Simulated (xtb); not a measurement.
# CH7PSSi (SMILES C[SiH2]SP), step by step, part 2 of 2

xtb 6.7.1. The steps go on from the part before.

## Step 3: Vibrational wavenumbers at GFN2-xTB (run 2)

.CHRG reads:

```
0
```

.UHF reads:

```
0
```

input.xyz reads:

```xyz
11
CH7PSSi
C     -0.88861100     1.84233400     0.15227700
Si     0.27804900     0.36147800     0.12355600
S     -0.96145500    -1.33954400    -0.44019800
P      0.38971700    -2.92782700    -0.44842000
H     -1.69131000     1.69661300     0.86966800
H     -1.34447900     2.00263100    -0.82070600
H     -0.35160700     2.74464300     0.42582200
H      1.33590300     0.46606600    -0.88375800
H      0.85984400     0.04625600     1.43001500
H      1.41957000    -2.29999000    -1.15668900
H      1.01988000    -2.64966000     0.76893200
```

On the command line:

```console
$ xtb input.xyz --gfn2 --hess | tee out.txt
```

Output (excerpt; [...] marks lines left out):

```text
* xtb version 6.7.1
[...]
          :  # basis functions                  41          :
[...]
          :  # electrons                        26          :
[...]
          :  Hamiltonian                  GFN2-xTB          :
[...]
          :  net charge                          0          :
          :  unpaired electrons                  0          :
[...]
   *** convergence criteria satisfied after 14 iterations ***
[...]
         ::                     SUMMARY                     ::
         :::::::::::::::::::::::::::::::::::::::::::::::::::::
         :: total energy             -13.235937686685 Eh    ::
         :: gradient norm              0.000085012895 Eh/a0 ::
         :: HOMO-LUMO gap              4.113195050819 eV    ::
         ::.................................................::
         :: SCC energy               -13.351468092964 Eh    ::
         :: -> isotropic ES            0.024349711385 Eh    ::
         :: -> anisotropic ES         -0.000878153629 Eh    ::
         :: -> anisotropic XC          0.003036551665 Eh    ::
         :: -> dispersion             -0.007824384460 Eh    ::
         :: repulsion energy           0.115530406279 Eh    ::
         :: add. restraining           0.000000000000 Eh    ::
         :: total charge               0.000000000000 e     ::
         :::::::::::::::::::::::::::::::::::::::::::::::::::::
[...]
        13        2.0000           -0.3797255             -10.3329 (HOMO)
        14                         -0.2285683              -6.2197 (LUMO)
[...]
molecular dipole:
                 x           y           z       tot (Debye)
 q only:        0.731       1.057       0.343
   full:        0.971       1.064       0.394       3.795
molecular quadrupole (traceless):
[...]
          | TOTAL ENERGY              -13.235937686690 Eh   |
          | TOTAL ENTHALPY            -13.155055355590 Eh   |
          | TOTAL FREE ENERGY         -13.196574824764 Eh   |
          | GRADIENT NORM               0.000085075387 Eh/α |
[...]
```

Standard error:

```text
normal termination of xtb
```

It also wrote vibspectrum:

```text
$vibrational spectrum
#  mode     symmetry     wave number   IR intensity    selection rules
#                         cm**(-1)      (km*mol⁻¹)        IR
     1                      -0.00         0.00000          -
     2                      -0.00         0.00000          -
     3                      -0.00         0.00000          -
     4                       0.00         0.00000          -
     5                       0.00         0.00000          -
     6                       0.00         0.00000          -
     7        a             47.18         1.12065         YES
     8        a            109.28         1.55870         YES
     9        a            115.90         0.52393         YES
    10        a            143.68         8.73849         YES
    11        a            169.80         0.51114         YES
    12        a            443.83        43.87787         YES
    13        a            458.16        75.38676         YES
    14        a            501.88        26.12396         YES
    15        a            570.37         6.74970         YES
    16        a            674.14       238.79507         YES
    17        a            763.53        89.63052         YES
    18        a            783.08         8.23851         YES
    19        a            783.52       130.19263         YES
    20        a            821.91        69.44304         YES
    21        a            822.34        58.71321         YES
    22        a            841.24       244.83587         YES
    23        a           1149.71        21.69347         YES
    24        a           1364.10        21.16660         YES
    25        a           1464.02         0.77148         YES
    26        a           1466.74         1.07353         YES
    27        a           2221.61        40.84962         YES
    28        a           2231.58       252.56688         YES
    29        a           2253.61       136.36455         YES
    30        a           2281.74       203.25061         YES
    31        a           3037.93        12.54270         YES
    32        a           3039.52        16.32093         YES
    33        a           3052.84        22.26194         YES
$end
```

It took 0.65 s on 1 thread of Intel Xeon Platinum 8259CL at 2.50GHz (Skylake/Cascade Lake), shared host.

## Step 4: Vibrational wavenumbers at GFN2-xTB (run 3)

input.inp reads:

```
$chrg 0
$spin 0
$thermo
   temp=298.15,400.0,600.0,800.0,1000.0,1500.0
$end
```

struc.xyz reads:

```xyz
11
CH7PSSi
C     -0.888611     1.842334     0.152277
Si     0.278049     0.361478     0.123556
S     -0.961455    -1.339544    -0.440198
P      0.389717    -2.927827    -0.448420
H     -1.691310     1.696613     0.869668
H     -1.344479     2.002631    -0.820706
H     -0.351607     2.744643     0.425822
H      1.335903     0.466066    -0.883758
H      0.859844     0.046256     1.430015
H      1.419570    -2.299990    -1.156689
H      1.019880    -2.649660     0.768932
```

On the command line:

```console
$ xtb struc.xyz --hess --input input.inp -P 1 | tee struc.out
```

Output (excerpt; [...] marks lines left out):

```text
* xtb version 6.7.1
[...]
          :  # basis functions                  41          :
[...]
          :  # electrons                        26          :
[...]
          :  Hamiltonian                  GFN2-xTB          :
[...]
          :  net charge                          0          :
          :  unpaired electrons                  0          :
[...]
   *** convergence criteria satisfied after 14 iterations ***
[...]
         ::                     SUMMARY                     ::
         :::::::::::::::::::::::::::::::::::::::::::::::::::::
         :: total energy             -13.235937686685 Eh    ::
         :: gradient norm              0.000085012895 Eh/a0 ::
         :: HOMO-LUMO gap              4.113195050819 eV    ::
         ::.................................................::
         :: SCC energy               -13.351468092964 Eh    ::
         :: -> isotropic ES            0.024349711385 Eh    ::
         :: -> anisotropic ES         -0.000878153629 Eh    ::
         :: -> anisotropic XC          0.003036551665 Eh    ::
         :: -> dispersion             -0.007824384460 Eh    ::
         :: repulsion energy           0.115530406279 Eh    ::
         :: add. restraining           0.000000000000 Eh    ::
         :: total charge               0.000000000000 e     ::
         :::::::::::::::::::::::::::::::::::::::::::::::::::::
[...]
        13        2.0000           -0.3797255             -10.3329 (HOMO)
        14                         -0.2285683              -6.2197 (LUMO)
[...]
molecular dipole:
                 x           y           z       tot (Debye)
 q only:        0.731       1.057       0.343
   full:        0.971       1.064       0.394       3.795
molecular quadrupole (traceless):
[...]
          | TOTAL ENERGY              -13.235937686690 Eh   |
          | TOTAL ENTHALPY            -13.068320584684 Eh   |
          | TOTAL FREE ENERGY         -13.436115366664 Eh   |
          | GRADIENT NORM               0.000085075387 Eh/α |
[...]
```

Standard error:

```text
normal termination of xtb
```

It also wrote vibspectrum:

```text
$vibrational spectrum
#  mode     symmetry     wave number   IR intensity    selection rules
#                         cm**(-1)      (km*mol⁻¹)        IR
     1                      -0.00         0.00000          -
     2                      -0.00         0.00000          -
     3                      -0.00         0.00000          -
     4                       0.00         0.00000          -
     5                       0.00         0.00000          -
     6                       0.00         0.00000          -
     7        a             47.18         1.12065         YES
     8        a            109.28         1.55870         YES
     9        a            115.90         0.52393         YES
    10        a            143.68         8.73849         YES
    11        a            169.80         0.51114         YES
    12        a            443.83        43.87787         YES
    13        a            458.16        75.38676         YES
    14        a            501.88        26.12396         YES
    15        a            570.37         6.74970         YES
    16        a            674.14       238.79507         YES
    17        a            763.53        89.63052         YES
    18        a            783.08         8.23851         YES
    19        a            783.52       130.19263         YES
    20        a            821.91        69.44304         YES
    21        a            822.34        58.71321         YES
    22        a            841.24       244.83587         YES
    23        a           1149.71        21.69347         YES
    24        a           1364.10        21.16660         YES
    25        a           1464.02         0.77148         YES
    26        a           1466.74         1.07353         YES
    27        a           2221.61        40.84962         YES
    28        a           2231.58       252.56688         YES
    29        a           2253.61       136.36455         YES
    30        a           2281.74       203.25061         YES
    31        a           3037.93        12.54270         YES
    32        a           3039.52        16.32093         YES
    33        a           3052.84        22.26194         YES
$end
```

Wall time 0.64 s (1 thread of Intel Xeon Platinum 8259CL at 2.50GHz (Skylake/Cascade Lake), shared host).

## Step 5: Outcome

The summary covers parts 1 to 2.

| quantity | value |
| --- | --- |
| run 1, GFN2-xTB: total energy at the end | -13.23594 Eh |
| run 1, GFN2-xTB: dipole moment | 3.79 D |
| run 1, GFN2-xTB: HOMO energy | -10.33 eV |
| run 1, GFN2-xTB: LUMO energy | -6.22 eV |
| run 1, GFN2-xTB: HOMO–LUMO gap | 4.11 eV |
| run 1, GFN2-xTB: dispersion energy | -20.54 kJ/mol |
| run 1, GFN2-xTB: mean polarisability (D4 model) | 88.7 bohr³ |
| run 2, GFN2-xTB: lowest harmonic wavenumber | 47 cm⁻¹ |
| run 2, GFN2-xTB: highest harmonic wavenumber | 3053 cm⁻¹ |
| run 2, GFN2-xTB: zero-point energy | 189.1 kJ/mol |

**Reading.** The optimisation (run 1, GFN2-xTB) took 11 steps and changed the energy by -0.062 eV. Mulliken charges (run 1, GFN2-xTB) run from -0.33 on S3 to +0.51 on Si2. All 27 modes (run 2, GFN2-xTB) are real, so the shape is a minimum at this level. All 27 modes (run 3, GFN2-xTB) are real, so the shape is a minimum at this level.
